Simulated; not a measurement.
# MnNiTe2: the cost of one run

Computed with an electronic-structure code (DFT PBE, scalar-relativistic, plane waves, PAW, unless a step's input says otherwise).

## (1) The starting structure

It takes space group P-3m1 (No. 164, trigonal). The conventional cell has a = 4.021 Å, b = 4.021 Å, c = 5.766 Å, α = 90.00°, β = 90.00°, γ = 120.00°. Mn (site symmetry -3m) has 6 Te at 2.79 Å and 2 Ni at 2.88 Å as nearest neighbours. Ni (site symmetry -3m) is surrounded by 6 Te at 2.68 Å and 2 Mn at 2.88 Å. Te (site symmetry 3m) has 3 Ni at 2.68 Å and 3 Mn at 2.79 Å as nearest neighbours.

As a file:

```
Mn Ni Te
1.0
     4.02108    0.00000    0.00000
    -2.01054    3.48236    0.00000
     0.00000    0.00000    5.76595
Mn Ni Te
1 1 2
Cartesian
  0.0000 0.0000 2.8830
  0.0000 0.0000 0.0000
  2.0105 1.1608 1.3401
  0.0000 2.3216 4.4259
```

The structure comes from the Materials Project (structure only).

## (2) Reference: the cell as listed

input.yaml

```yaml
crystal:
  lattice:
    - [4.021077395, 0.0, 0.0]
    - [-2.0105386975, 3.4823551746, 0.0]
    - [0.0, 0.0, 5.765945]
  atoms:
    - { symbol: Mn, position: [0.0, 0.0, 0.5], spin: 4.0 }
    - { symbol: Ni, position: [0.0, 0.0, 0.0], spin: -2.0 }
    - { symbol: Te, position: [0.66666667, 0.33333333, 0.232412] }
    - { symbol: Te, position: [0.33333333, 0.66666667, 0.767588] }
basis:
  ecutwfc: 420
kpoints:
  mp_grid: { grid: [12, 12, 8] }
hamiltonian:
  xc: pbe
scf:
  occupations: { method: gaussian, width: 0.1 }
output:
  forces: true
  stress: true
  eigenvalues: true
  populations: true
magnetization:
  spin_polarized: true
```

Command:

```sh
$ dft run input.yaml --threads 1 --pin off --max-ram 2560MiB --backend cpu --events-out ev --progress --plain --runs-dir out
```

**Question.** How long does this run take on 1 thread of Arm Neoverse V1, shared host, and how much memory does it need?

About 1.8 min, with a peak of 0.84 GiB.
